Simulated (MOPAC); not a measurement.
**GeHIClF (SMILES [F][GeH]([Cl])[I]) at PM6-D3H4**

What is the vertical ionisation energy of GeHIClF at PM6-D3H4? 

The calculation is run with MOPAC 23.2.5.

1 further run of the same task is left out (it didn't finish).

### Step 1. The system as given

The species is GeHIClF (5 atoms), meant as a singlet with charge 0. As SMILES, `[F][GeH]([Cl])[I]`. The shape was relaxed beforehand at PM6-D3H4.

Bond lengths: F1–Ge2 1.744 Å, Ge2–Cl3 2.136 Å, Ge2–I4 2.506 Å, Ge2–H5 1.496 Å. Angles: F1–Ge2–Cl3 97.7°, F1–Ge2–I4 107.4°, Cl3–Ge2–I4 113.9°, F1–Ge2–H5 108.3°, Cl3–Ge2–H5 110.7°, I4–Ge2–H5 116.9°.

### Step 2. Vibrational wavenumbers at PM6-D3H4

File input.mop:

```
FORCE THERMO(200,600,200) PM6-D3H4 AUX(PRECISION=6) T=10M THREADS=1
ClFGeHI
[F][GeH]([Cl])[I]
F     -0.686799 1     1.223870 1     0.953140 1
Ge     0.148757 1    -0.054421 1     0.111126 1
Cl     1.045758 1     1.144880 1    -1.412087 1
I     -1.585679 1    -1.648192 1    -0.743193 1
H      1.190941 1    -0.614685 1     1.025790 1
```

The run is started by

```bash
$ mopac input.mop
```

input.out:

```text
MOPAC v23.2.5
PM6-D3H4 CALCULATION RESULTS
[...]
           Empirical Formula: H F Ge Cl I  =     5 atoms
      MOLECULAR POINT GROUP   :   C1
[...]
 DIPOLE           X         Y         Z       TOTAL
 POINT-CHG.     2.632    -1.945     2.196     3.942
 HYBRID        -0.272     0.273    -0.677     0.779
 SUM            2.360    -1.672     1.520     3.268
          GRADIENT NORM =   0.04134
[...]
          ZERO POINT ENERGY       7.548 KCAL/MOL
[...]
 FREQUENCY           100.41         Ge2 -- Cl3         +29.7% (129.8%)      1.3%
[...]
 FREQUENCY           139.00         F 1 -- Ge2         +33.7% (110.7%)      2.1%
[...]
 FREQUENCY           604.49         Ge2 -- H 5         +57.4% ( 82.2%)      0.4%
[...]
 FREQUENCY           622.34         Ge2 -- H 5         +92.2% ( 94.4%)      0.0%
[...]
 FREQUENCY           675.97         F 1 -- Ge2         +56.5% ( 71.8%)     98.0%
[...]
 FREQUENCY          2334.93         Ge2 -- H 5         +99.9% (100.0%)    100.0%
[...]
   TEMP. (K)   PARTITION FUNCTION   H.O.F.    ENTHALPY  HEAT CAPACITY ENTROPY
                                   KCAL/MOL   CAL/MOLE    CAL/K/MOL  CAL/K/MOL
 298.00  VIB.     0.1860D+02                  2036.6066    11.8945    12.6430
         ROT.     0.5642D+06                   888.2803     2.9808    29.2978
         INT.     0.1049D+08                  2924.8869    14.8753    41.9408
         TRA.     0.3936D+28                  1480.4672     4.9680    42.5056
         TOT.                      -99.780    4405.3541    19.8433    84.4463
 200.00  VIB.     0.5749D+01                   980.2741     9.4456     8.3771
         ROT.     0.3102D+06                   596.1613     2.9808    28.1091
[...]
           FORCE CONSTANT IN CARTESIAN COORDINATES (Millidynes/A)
    ATOM   CHEMICAL       X               Y               Z
   NUMBER   SYMBOL  FORCE CONSTANT  FORCE CONSTANT  FORCE CONSTANT
      1       F        3.833636        0.235832        0.202516
      2      Ge        4.107087        2.876071        3.411877
      3      Cl        0.198654        2.364965        0.141471
      4       I        0.226447        0.429719        1.190244
      5       H        0.542214        0.699414        2.411058
[...]
 * JOB ENDED NORMALLY *
[...]
```

Wall time 0.14 s (1 thread of Arm Neoverse V1, shared host).

### Step 3. The doublet cation: a single-point energy at PM6-D3H4

File run.mop:

```
PM6-D3H4 1SCF DOUBLET CHARGE=1 DISP AUX(PRECISION=6) T=10M THREADS=1
PM6-D3H4 energy

F -0.686799 1 1.223870 1 0.953140 1
Ge 0.148757 1 -0.054421 1 0.111126 1
Cl 1.045758 1 1.144880 1 -1.412087 1
I -1.585679 1 -1.648192 1 -0.743193 1
H 1.190941 1 -0.614685 1 1.025790 1
```

The run is started by

```bash
$ mopac run.mop
```

run.out:

```text
MOPAC v23.2.5
PM6-D3H4 CALCULATION RESULTS
[...]
           Empirical Formula: H F Ge Cl I  =     5 atoms
      MOLECULAR POINT GROUP   :   C1
[...]
     SCF FIELD WAS ACHIEVED
[...]
                              SUM =        126.74915 KCAL/MOL = FINAL HEAT OF FORMATION
          TOTAL ENERGY            =      -1060.92854 EV
          ELECTRONIC ENERGY       =      -2221.76233 EV
          CORE-CORE REPULSION     =       1160.83379 EV
          COSMO AREA              =        134.82 SQUARE ANGSTROMS
          COSMO VOLUME            =        128.64 CUBIC ANGSTROMS
          IONIZATION POTENTIAL    =         15.641251 EV
          ALPHA SOMO LUMO (EV)    =        -15.728 -7.589
          BETA  SOMO LUMO (EV)    =        -15.641 -9.223
          NO. OF ALPHA ELECTRONS  =         13
          NO. OF BETA  ELECTRONS  =         12
          MOLECULAR WEIGHT        =        254.9538         POINT GROUP:  C1
[...]
                             CARTESIAN COORDINATES
   1    F       -0.686799000     1.223870000     0.953140000
   2   Ge        0.148757000    -0.054421000     0.111126000
   3   Cl        1.045758000     1.144880000    -1.412087000
   4    I       -1.585679000    -1.648192000    -0.743193000
   5    H        1.190941000    -0.614685000     1.025790000
           Empirical Formula: H F Ge Cl I  =     5 atoms
      MOLECULAR POINT GROUP   :   C1
[...]
              NET ATOMIC CHARGES AND DIPOLE CONTRIBUTIONS
  ATOM NO.   TYPE          CHARGE      No. of ELECS.   s-Pop       p-Pop       d-Pop
    1          F          -0.376782        7.3768     1.96637     5.41041
    2         Ge           0.961833        3.0382     1.16368     1.87449
    3         Cl          -0.153403        7.1534     1.99786     5.15175     0.00379
    4          I           0.477258        6.5227     1.95263     4.56638     0.00373
    5          H           0.091095        0.9089     0.90890
 DIPOLE           X         Y         Z       TOTAL
 POINT-CHG.     1.158    -4.533     0.781     4.744
 HYBRID        -0.805     0.114    -0.603     1.013
 SUM            0.353    -4.419     0.178     4.436
[...]
                    (S**2)  =    0.764936
[...]
 * JOB ENDED NORMALLY *
[...]
```

It took 0.04 s on 1 thread of Arm Neoverse V1, shared host.

### Step 4. Summary of results

Level: PM6-D3H4.

```
                                          quantity           value
                run 2, PM6-D3H4: heat of formation  -99.8 kcal/mol
       run 2, PM6-D3H4: lowest harmonic wavenumber        100 cm⁻¹
      run 2, PM6-D3H4: highest harmonic wavenumber       2335 cm⁻¹
                run 2, PM6-D3H4: zero-point energy     31.6 kJ/mol
                      doublet cation: total energy    -38.98840 Eh
        doublet cation: HOMO energy (over α and β)       -15.64 eV
        doublet cation: LUMO energy (over α and β)        -9.22 eV
                 doublet cation: dispersion energy    -1.31 kJ/mol
                 doublet cation: heat of formation  126.7 kcal/mol
                              doublet cation: ⟨S²⟩           0.765
vertical ionisation energy (to the doublet cation)        9.823 eV
```

**Reading.** Removing an electron at fixed nuclei costs 9.82 eV (227 kcal/mol). All 9 modes (run 2, PM6-D3H4) are real, so the shape is a minimum at this level.
